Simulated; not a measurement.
# BiRh (zincblende): from the first guess to the electronic structure

What volume does BiRh (zincblende) take, and is it a metal or an insulator at this level? The pressure is brought towards zero step by step, and the electronic structure follows. The cell was built by placing the elements on the sites of a structure type; the runs don't test whether it is the stable form.

Method: DFT r²SCAN, scalar-relativistic, plane waves, PAW (the target; the first runs use scalar-relativistic PBE).

2 further runs of the same task are left out: 1 for a known fault of the program, 1 that didn't finish. Runs told in other sessions of the task aren't counted.

### 1 The structure to begin with

It takes space group F-43m (No. 216, cubic). The conventional cell has a = 5.554 Å, b = 5.554 Å, c = 5.554 Å, α = 90.00°, β = 90.00°, γ = 90.00°. Around Rh (site symmetry -43m) lie 4 Bi at 2.40 Å. Bi (site symmetry -43m) has 4 Rh at 2.40 Å in its first shell of neighbours.

Structure file:

```xyz
2
Lattice="0.0000 2.7769 2.7769 2.7769 0.0000 2.7769 2.7769 2.7769 0.0000" Properties=species:S:1:pos:R:3 pbc="T T T"
Rh    0.0000    0.0000    0.0000
Bi    1.3884    1.3884    1.3884
```

### 2 At the starting volume (PBE, 6×6×6 mesh)

Contents of input.yaml:

```yaml
crystal:
  lattice:
    - [0.0, 2.7768931702, 2.7768931702]
    - [2.7768931702, 0.0, 2.7768931702]
    - [2.7768931702, 2.7768931702, 0.0]
  atoms:
    - { symbol: Rh, position: [0.0, 0.0, 0.0] }
    - { symbol: Bi, position: [0.25, 0.25, 0.25] }
basis:
  ecutwfc: 420
  ecutrho_ratio: 4
kpoints:
  mp_grid: { grid: [6, 6, 6] }
hamiltonian:
  xc: pbe
scf:
  occupations: { method: gaussian, width: 0.05 }
output:
  forces: true
  stress: true
  eigenvalues: true
```

Command:

```
dft run input.yaml --threads 2 --pin off --max-ram 2662MiB --backend cpu --events-out ev --progress --plain --runs-dir out
```

Standard output (excerpt; [...] marks lines left out):

```text
Warning: RAYON_NUM_THREADS=2 ignored (pool sized by the plan → 2); use --threads N
[...]
Pseudopotentials: kind: paw
Pseudopotential: Rh, paw, valence charge 17, recommended cutoff 420 eV (normal), Rh.paw
Pseudopotential: Bi, paw, valence charge 15, recommended cutoff 420 eV (normal), Bi.paw
Functional definition: PBE
[...]
Crystal: 2 atoms, lattice volume = 42.826 Å³
Basis set: ecut = 420 eV, 869 PW (Γ), exchange–correlation on 54×54×54 points (8 copies of the dense FFT grid, shifted against one another)
Bands: 20, of which v1, the nominal top of the filled ones, is band 16 counted from 1 (15 counted from 0)
Symmetry: 24 space group operations
Space group: F-43m (ITA 216), of the structure as read, at distance tolerance 3.5e-5 Å
k-points: 16 of 216 (time reversal used)
[...]
SCF iter   1: F=—  HF=-18797.400139 eV  |F-HF|=—  |Δ(HF+E_count)|=         —  Δρ=5.54e-3  dr2=3.58e-3  ethr=1.77e-3  ⟨swp⟩=6.2  Hψ=1459  notcnv=0
[...]
SCF iter   6: F=-18797.401122 eV  HF=-18797.401122 eV  |F-HF|=8.15e-10  |Δ(HF+E_count)|=   3.60e-8  Δρ=1.93e-6  dr2=5.75e-10  ethr=1.30e-10  ⟨swp⟩=3.6  Hψ=1147  notcnv=0
[...]
SCF converged after 6 iterations
Free energy (F): -18797.401122 eV
[...]
E sigma→0 (E₀):  -18797.400163 eV
Entropy (-TS):   -0.001919 eV (-0.959 meV/atom)
Fermi energy:    15.742926 eV
[...]
--- Forces (eV/Å), atoms counted from 1 ---
  atom   1  Rh     0.00000000    -0.00000000    -0.00000000
  atom   2  Bi    -0.00000000     0.00000000     0.00000000
[...]
--- Stress (GPa, compression-positive) ---
       42.336328      -0.000000       0.000000
        0.000000      42.336328      -0.000000
        0.000000      -0.000000      42.336328
  P = ⅓ Tr σ = 42.3363 GPa (423.363 kbar)
--- Band table (eV; the first three rows and the last of 16) ---
  k-point 0: bands = ["-62.7194", "-30.7708", "-30.7708", "-30.7708", "-7.4095", "-7.4095", "-7.4095", "-7.3529", "-7.3529", "2.4295", "11.2108", "11.2108", "11.2108", "13.2347", "13.2347", "19.9669", "21.8153", "21.8153", "21.8153", "23.7393"]
[...]
```

Run time: 0.94 s. Hardware: 2 threads of Arm Neoverse V1, shared host; peak memory 0.3 GiB.

Result: volume 21.413 Å³/atom, pressure 42.34 GPa, a metal on this mesh.

### 3 Next volume: 23.983 Å³/atom (PBE, 6×6×6 mesh)

input.yaml, as its differences from that of step 2:

```diff
@@ -2,5 +2,5 @@
   lattice:
-    - [0.0, 2.7768931702, 2.7768931702]
-    - [2.7768931702, 0.0, 2.7768931702]
-    - [2.7768931702, 2.7768931702, 0.0]
+    - [0.0, 2.8838002815, 2.8838002815]
+    - [2.8838002815, 0.0, 2.8838002815]
+    - [2.8838002815, 2.8838002815, 0.0]
   atoms:
```

Command:

```
dft run input.yaml --threads 2 --pin off --max-ram 2662MiB --backend cpu --events-out ev --progress --plain --runs-dir out
```

Standard output (excerpt; [...] marks lines left out):

```text
Warning: RAYON_NUM_THREADS=2 ignored (pool sized by the plan → 2); use --threads N
[...]
[... 4 set-up lines as earlier in the session ...]
[...]
Crystal: 2 atoms, lattice volume = 47.965 Å³
Basis set: ecut = 420 eV, 941 PW (Γ), exchange–correlation on 60×60×60 points (8 copies of the dense FFT grid, shifted against one another)
Bands: 20, of which v1, the nominal top of the filled ones, is band 16 counted from 1 (15 counted from 0)
[... 1 set-up line as earlier in the session ...]
Space group: F-43m (ITA 216), of the structure as read, at distance tolerance 3.6e-5 Å
k-points: 16 of 216 (time reversal used)
[...]
SCF iter   1: F=—  HF=-18798.352220 eV  |F-HF|=—  |Δ(HF+E_count)|=         —  Δρ=3.51e-3  dr2=1.96e-3  ethr=1.77e-3  ⟨swp⟩=6.1  Hψ=1433  notcnv=0
[...]
SCF iter   6: F=-18798.353633 eV  HF=-18798.353633 eV  |F-HF|=2.54e-9  |Δ(HF+E_count)|=   7.91e-8  Δρ=4.02e-6  dr2=4.75e-9  ethr=3.13e-10  ⟨swp⟩=7.4  Hψ=1554  notcnv=0
[...]
SCF converged after 6 iterations
Free energy (F): -18798.353633 eV
[...]
E sigma→0 (E₀):  -18798.352694 eV
Entropy (-TS):   -0.001877 eV (-0.939 meV/atom)
Fermi energy:    13.504665 eV
[...]
--- Forces (eV/Å), atoms counted from 1 ---
  atom   1  Rh     0.00000000    -0.00000000     0.00000000
  atom   2  Bi    -0.00000000     0.00000000    -0.00000000
[...]
--- Stress (GPa, compression-positive) ---
       19.229314       0.000000       0.000000
       -0.000000      19.229314      -0.000000
        0.000000      -0.000000      19.229314
  P = ⅓ Tr σ = 19.2293 GPa (192.293 kbar)
--- Band table (eV; the first three rows and the last of 16) ---
  k-point 0: bands = ["-64.6894", "-32.6947", "-32.6947", "-32.6947", "-9.4138", "-9.4138", "-9.4138", "-9.3621", "-9.3621", "0.9029", "9.5271", "9.5271", "9.5271", "11.3515", "11.3515", "17.2220", "18.7768", "18.7768", "18.7768", "21.0324"]
[...]
```

Wall time 0.99 s (2 threads of Arm Neoverse V1, shared host); peak memory 0.31 GiB.

In short: volume 23.983 Å³/atom, pressure 19.23 GPa, no gap.

### 4 Stepping to 26.860 Å³/atom (PBE, 6×6×6 mesh)

input.yaml, as its differences from that of step 3:

```diff
@@ -2,5 +2,5 @@
   lattice:
-    - [0.0, 2.8838002815, 2.8838002815]
-    - [2.8838002815, 0.0, 2.8838002815]
-    - [2.8838002815, 2.8838002815, 0.0]
+    - [0.0, 2.9948231905, 2.9948231905]
+    - [2.9948231905, 0.0, 2.9948231905]
+    - [2.9948231905, 2.9948231905, 0.0]
   atoms:
```

Command:

```
dft run input.yaml --threads 2 --pin off --max-ram 2662MiB --backend cpu --events-out ev --progress --plain --runs-dir out
```

Standard output (excerpt; [...] marks lines left out):

```text
Warning: RAYON_NUM_THREADS=2 ignored (pool sized by the plan → 2); use --threads N
[...]
[... 4 set-up lines as earlier in the session ...]
[...]
Crystal: 2 atoms, lattice volume = 53.721 Å³
Basis set: ecut = 420 eV, 1067 PW (Γ), exchange–correlation on 60×60×60 points (8 copies of the dense FFT grid, shifted against one another)
Bands: 20, of which v1, the nominal top of the filled ones, is band 16 counted from 1 (15 counted from 0)
[... 1 set-up line as earlier in the session ...]
Space group: F-43m (ITA 216), of the structure as read, at distance tolerance 3.8e-5 Å
k-points: 16 of 216 (time reversal used)
[...]
SCF iter   1: F=—  HF=-18798.757228 eV  |F-HF|=—  |Δ(HF+E_count)|=         —  Δρ=1.96e-3  dr2=1.12e-3  ethr=1.77e-3  ⟨swp⟩=5.4  Hψ=1396  notcnv=0
[...]
SCF iter   6: F=-18798.759754 eV  HF=-18798.759754 eV  |F-HF|=8.00e-11  |Δ(HF+E_count)|=   2.11e-8  Δρ=3.71e-6  dr2=3.21e-9  ethr=3.13e-10  ⟨swp⟩=5.1  Hψ=1483  notcnv=0
[...]
SCF converged after 6 iterations
Free energy (F): -18798.759754 eV
[...]
E sigma→0 (E₀):  -18798.758851 eV
Entropy (-TS):   -0.001805 eV (-0.902 meV/atom)
Fermi energy:    11.522539 eV
[...]
--- Forces (eV/Å), atoms counted from 1 ---
  atom   1  Rh     0.00000000    -0.00000000     0.00000000
  atom   2  Bi    -0.00000000     0.00000000     0.00000000
[...]
--- Stress (GPa, compression-positive) ---
        4.841286       0.000000       0.000000
        0.000000       4.841286      -0.000000
        0.000000      -0.000000       4.841286
  P = ⅓ Tr σ = 4.8413 GPa (48.413 kbar)
--- Band table (eV; the first three rows and the last of 16) ---
  k-point 0: bands = ["-66.4524", "-34.4249", "-34.4249", "-34.4249", "-11.2395", "-11.2395", "-11.2395", "-11.1979", "-11.1979", "-0.4770", "8.0288", "8.0288", "8.0288", "9.6729", "9.6729", "14.7141", "16.0632", "16.0632", "16.0632", "18.6141"]
[...]
```

It took 1 s on 2 threads of Arm Neoverse V1, shared host; peak memory 0.31 GiB.

Result: volume 26.860 Å³/atom, pressure 4.84 GPa, no gap.

### 5 Next volume: 28.416 Å³/atom (PBE, 6×6×6 mesh)

input.yaml, as its differences from that of step 4:

```diff
@@ -2,5 +2,5 @@
   lattice:
-    - [0.0, 2.9948231905, 2.9948231905]
-    - [2.9948231905, 0.0, 2.9948231905]
-    - [2.9948231905, 2.9948231905, 0.0]
+    - [0.0, 3.0515688789, 3.0515688789]
+    - [3.0515688789, 0.0, 3.0515688789]
+    - [3.0515688789, 3.0515688789, 0.0]
   atoms:
```

Command:

```
dft run input.yaml --threads 2 --pin off --max-ram 2662MiB --backend cpu --events-out ev --progress --plain --runs-dir out
```

Standard output (excerpt; [...] marks lines left out):

```text
Warning: RAYON_NUM_THREADS=2 ignored (pool sized by the plan → 2); use --threads N
[...]
[... 4 set-up lines as earlier in the session ...]
[...]
Crystal: 2 atoms, lattice volume = 56.833 Å³
Basis set: ecut = 420 eV, 1139 PW (Γ), exchange–correlation on 60×60×60 points (8 copies of the dense FFT grid, shifted against one another)
Bands: 20, of which v1, the nominal top of the filled ones, is band 16 counted from 1 (15 counted from 0)
[... 2 set-up lines as earlier in the session ...]
k-points: 16 of 216 (time reversal used)
[...]
SCF iter   1: F=—  HF=-18798.802040 eV  |F-HF|=—  |Δ(HF+E_count)|=         —  Δρ=1.33e-3  dr2=6.92e-4  ethr=1.77e-3  ⟨swp⟩=5.4  Hψ=1375  notcnv=0
[...]
SCF iter   6: F=-18798.804539 eV  HF=-18798.804539 eV  |F-HF|=2.87e-9  |Δ(HF+E_count)|=   1.54e-8  Δρ=3.54e-6  dr2=4.67e-9  ethr=3.13e-10  ⟨swp⟩=6.9  Hψ=1525  notcnv=0
[...]
SCF converged after 6 iterations
Free energy (F): -18798.804539 eV
[...]
E sigma→0 (E₀):  -18798.803638 eV
Entropy (-TS):   -0.001801 eV (-0.901 meV/atom)
Fermi energy:    10.623989 eV
[...]
--- Forces (eV/Å), atoms counted from 1 ---
  atom   1  Rh     0.00000000    -0.00000000    -0.00000000
  atom   2  Bi    -0.00000000    -0.00000000     0.00000000
[...]
--- Stress (GPa, compression-positive) ---
        0.032641      -0.000000       0.000000
       -0.000000       0.032641      -0.000000
        0.000000      -0.000000       0.032641
  P = ⅓ Tr σ = 0.0326 GPa (0.326 kbar)
--- Band table (eV; the first three rows and the last of 16) ---
  k-point 0: bands = ["-67.2567", "-35.2169", "-35.2169", "-35.2169", "-12.0848", "-12.0848", "-12.0848", "-12.0489", "-12.0489", "-1.1155", "7.3469", "7.3469", "7.3469", "8.9076", "8.9076", "13.5551", "14.8286", "14.8286", "14.8286", "17.5131"]
[...]
```

It took 1.1 s on 2 threads of Arm Neoverse V1, shared host; peak memory 0.32 GiB.

This gives: volume 28.416 Å³/atom, pressure 0.03 GPa, no gap.

### 6 First run at r²SCAN

input.yaml, as its differences from that of step 5:

```diff
@@ -9,8 +9,8 @@
 basis:
-  ecutwfc: 420
+  ecutwfc: 500
   ecutrho_ratio: 4
 kpoints:
-  mp_grid: { grid: [6, 6, 6] }
+  mp_grid: { grid: [10, 10, 10] }
 hamiltonian:
-  xc: pbe
+  xc: r2scan
 scf:
```

Command:

```
dft run input.yaml --threads 2 --pin off --max-ram 2662MiB --backend cpu --events-out ev --progress --plain --runs-dir out
```

Standard output (excerpt; [...] marks lines left out):

```text
Warning: RAYON_NUM_THREADS=2 ignored (pool sized by the plan → 2); use --threads N
[...]
[... 1 set-up line as earlier in the session ...]
Pseudopotential: Rh, paw, valence charge 17, recommended cutoff 500 eV (meta_gga), Rh.paw
Pseudopotential: Bi, paw, valence charge 15, recommended cutoff 500 eV (meta_gga), Bi.paw
Functional definition: r2SCAN
[...]
Crystal: 2 atoms, lattice volume = 56.833 Å³
Basis set: ecut = 500 eV, 1459 PW (Γ), exchange–correlation on 128×128×128 points (64 copies of the dense FFT grid, shifted against one another)
Bands: 20, of which v1, the nominal top of the filled ones, is band 16 counted from 1 (15 counted from 0)
[... 2 set-up lines as earlier in the session ...]
k-points: 47 of 1000 (time reversal used)
[...]
SCF iter   1: F=—  HF=-18825.724096 eV  |F-HF|=—  |Δ(HF+E_count)|=         —  Δρ=6.41e-3  dr2=2.49e-2  dr2_τ=1.06e-2  ethr=1.77e-3  ⟨swp⟩=6.0  Hψ=4260  notcnv=0
[...]
SCF iter   6: F=-18825.729008 eV  HF=-18825.729008 eV  |F-HF|=4.87e-8  |Δ(HF+E_count)|=   3.65e-7  Δρ=1.38e-5  dr2=8.68e-8  dr2_τ=1.36e-8  ethr=3.13e-10  ⟨swp⟩=8.3  Hψ=4695  notcnv=0
[...]
SCF converged after 6 iterations
Free energy (F): -18825.729008 eV
[...]
E sigma→0 (E₀):  -18825.727159 eV
Entropy (-TS):   -0.003699 eV (-1.849 meV/atom)
Fermi energy:    10.437776 eV
[...]
--- Forces (eV/Å), atoms counted from 1 ---
  atom   1  Rh     0.00000000    -0.00000000     0.00000000
  atom   2  Bi    -0.00000000     0.00000000     0.00000000
[...]
--- Stress (GPa, compression-positive) ---
       -2.149206       0.000000       0.000000
        0.000000      -2.149206      -0.000000
        0.000000      -0.000000      -2.149206
  P = ⅓ Tr σ = -2.1492 GPa (-21.492 kbar)
--- Band table (eV; the first three rows and the last of 47) ---
  k-point 0: bands = ["-69.6283", "-36.7935", "-36.7935", "-36.7935", "-12.9743", "-12.9743", "-12.9743", "-12.9347", "-12.9347", "-1.6700", "7.0576", "7.0576", "7.0576", "8.6671", "8.6671", "13.8610", "14.8856", "14.8856", "14.8856", "17.7516"]
[...]
```

Wall time 6.5 s (2 threads of Arm Neoverse V1, shared host); peak memory 0.51 GiB.

Result: volume 28.416 Å³/atom, pressure -2.15 GPa, metallic.

### 7 Next volume: 28.009 Å³/atom

input.yaml, as its differences from that of step 6:

```diff
@@ -2,5 +2,5 @@
   lattice:
-    - [0.0, 3.0515688789, 3.0515688789]
-    - [3.0515688789, 0.0, 3.0515688789]
-    - [3.0515688789, 3.0515688789, 0.0]
+    - [0.0, 3.0369243766, 3.0369243766]
+    - [3.0369243766, 0.0, 3.0369243766]
+    - [3.0369243766, 3.0369243766, 0.0]
   atoms:
```

Command:

```
dft run input.yaml --threads 2 --pin off --max-ram 2662MiB --backend cpu --events-out ev --progress --plain --runs-dir out
```

Standard output (excerpt; [...] marks lines left out):

```text
Warning: RAYON_NUM_THREADS=2 ignored (pool sized by the plan → 2); use --threads N
[...]
[... 4 set-up lines as earlier in the session ...]
[...]
Crystal: 2 atoms, lattice volume = 56.019 Å³
Basis set: ecut = 500 eV, 1411 PW (Γ), exchange–correlation on 128×128×128 points (64 copies of the dense FFT grid, shifted against one another)
Bands: 20, of which v1, the nominal top of the filled ones, is band 16 counted from 1 (15 counted from 0)
[... 2 set-up lines as earlier in the session ...]
k-points: 47 of 1000 (time reversal used)
[...]
SCF iter   1: F=—  HF=-18825.731976 eV  |F-HF|=—  |Δ(HF+E_count)|=         —  Δρ=6.40e-3  dr2=2.41e-2  dr2_τ=1.10e-2  ethr=1.77e-3  ⟨swp⟩=6.2  Hψ=4257  notcnv=0
[...]
SCF iter   6: F=-18825.737287 eV  HF=-18825.737287 eV  |F-HF|=3.44e-8  |Δ(HF+E_count)|=   3.60e-7  Δρ=1.21e-5  dr2=6.50e-8  dr2_τ=9.73e-9  ethr=3.13e-10  ⟨swp⟩=8.3  Hψ=4692  notcnv=0
[...]
SCF converged after 6 iterations
Free energy (F): -18825.737287 eV
[...]
E sigma→0 (E₀):  -18825.735504 eV
Entropy (-TS):   -0.003565 eV (-1.783 meV/atom)
Fermi energy:    10.663864 eV
[...]
--- Forces (eV/Å), atoms counted from 1 ---
  atom   1  Rh     0.00000000    -0.00000000     0.00000000
  atom   2  Bi    -0.00000000     0.00000000    -0.00000000
[...]
--- Stress (GPa, compression-positive) ---
       -1.092497       0.000000       0.000000
        0.000000      -1.092497      -0.000000
        0.000000      -0.000000      -1.092497
  P = ⅓ Tr σ = -1.0925 GPa (-10.925 kbar)
--- Band table (eV; the first three rows and the last of 47) ---
  k-point 0: bands = ["-69.4280", "-36.5962", "-36.5962", "-36.5962", "-12.7625", "-12.7625", "-12.7625", "-12.7215", "-12.7215", "-1.5108", "7.2263", "7.2263", "7.2263", "8.8575", "8.8575", "14.1581", "15.1987", "15.1987", "15.1987", "18.0296"]
[...]
```

Run time: 6.5 s. Hardware: 2 threads of Arm Neoverse V1, shared host; peak memory 0.51 GiB.

Result: volume 28.009 Å³/atom, pressure -1.09 GPa, a metal on this mesh.

### 8 Next volume: 27.620 Å³/atom

input.yaml, as its differences from that of step 7:

```diff
@@ -2,5 +2,5 @@
   lattice:
-    - [0.0, 3.0369243766, 3.0369243766]
-    - [3.0369243766, 0.0, 3.0369243766]
-    - [3.0369243766, 3.0369243766, 0.0]
+    - [0.0, 3.0227889908, 3.0227889908]
+    - [3.0227889908, 0.0, 3.0227889908]
+    - [3.0227889908, 3.0227889908, 0.0]
   atoms:
```

Command:

```
dft run input.yaml --threads 2 --pin off --max-ram 2662MiB --backend cpu --events-out ev --progress --plain --runs-dir out
```

Standard output (excerpt; [...] marks lines left out):

```text
Warning: RAYON_NUM_THREADS=2 ignored (pool sized by the plan → 2); use --threads N
[...]
[... 4 set-up lines as earlier in the session ...]
[...]
Crystal: 2 atoms, lattice volume = 55.240 Å³
Basis set: ecut = 500 eV, 1411 PW (Γ), exchange–correlation on 128×128×128 points (64 copies of the dense FFT grid, shifted against one another)
Bands: 20, of which v1, the nominal top of the filled ones, is band 16 counted from 1 (15 counted from 0)
[... 2 set-up lines as earlier in the session ...]
k-points: 47 of 1000 (time reversal used)
[...]
SCF iter   1: F=—  HF=-18825.734013 eV  |F-HF|=—  |Δ(HF+E_count)|=         —  Δρ=6.38e-3  dr2=2.34e-2  dr2_τ=1.14e-2  ethr=1.77e-3  ⟨swp⟩=6.1  Hψ=4237  notcnv=0
[...]
SCF iter   6: F=-18825.739950 eV  HF=-18825.739950 eV  |F-HF|=2.08e-8  |Δ(HF+E_count)|=   3.44e-7  Δρ=1.03e-5  dr2=4.66e-8  dr2_τ=6.35e-9  ethr=3.13e-10  ⟨swp⟩=8.3  Hψ=4708  notcnv=0
[...]
SCF converged after 6 iterations
Free energy (F): -18825.739950 eV
[...]
E sigma→0 (E₀):  -18825.738268 eV
Entropy (-TS):   -0.003365 eV (-1.682 meV/atom)
Fermi energy:    10.886546 eV
[...]
--- Forces (eV/Å), atoms counted from 1 ---
  atom   1  Rh     0.00000000    -0.00000000     0.00000000
  atom   2  Bi    -0.00000000     0.00000000    -0.00000000
[...]
--- Stress (GPa, compression-positive) ---
        0.010600       0.000000       0.000000
        0.000000       0.010600      -0.000000
        0.000000      -0.000000       0.010600
  P = ⅓ Tr σ = 0.0106 GPa (0.106 kbar)
--- Band table (eV; the first three rows and the last of 47) ---
  k-point 0: bands = ["-69.2308", "-36.4020", "-36.4020", "-36.4020", "-12.5548", "-12.5548", "-12.5548", "-12.5122", "-12.5122", "-1.3546", "7.3926", "7.3926", "7.3926", "9.0449", "9.0449", "14.4498", "15.5069", "15.5069", "15.5069", "18.3033"]
[...]
```

Wall time 6.4 s (2 threads of Arm Neoverse V1, shared host); peak memory 0.51 GiB.

This gives: volume 27.620 Å³/atom, pressure 0.01 GPa, a metal on this mesh.

### 9 Pressure against volume so far

```
step   level      mesh  relaxed  volume (Å³/atom)  pressure (GPa)
   2     PBE     6×6×6  nothing            21.413           42.34
   3     PBE     6×6×6  nothing            23.983           19.23
   4     PBE     6×6×6  nothing            26.860            4.84
   5     PBE     6×6×6  nothing            28.416            0.03
   6  r²SCAN  10×10×10  nothing            28.416           -2.15
   7  r²SCAN  10×10×10  nothing            28.009           -1.09
   8  r²SCAN  10×10×10  nothing            27.620            0.01
```

The cell before and after:

| cell as typed | before | after | change |
| --- | --- | --- | --- |
| a (Å) | 3.927 | 4.275 | +8.9 % |
| b (Å) | 3.927 | 4.275 | +8.9 % |
| c (Å) | 3.927 | 4.275 | +8.9 % |
| volume (Å³/atom) | 21.413 | 27.620 | +29.0 % |
| shortest distance (Å) | 2.405 | 2.618 | +8.9 % |
| space group | F-43m | F-43m | same |

[end of part 1 of 2]
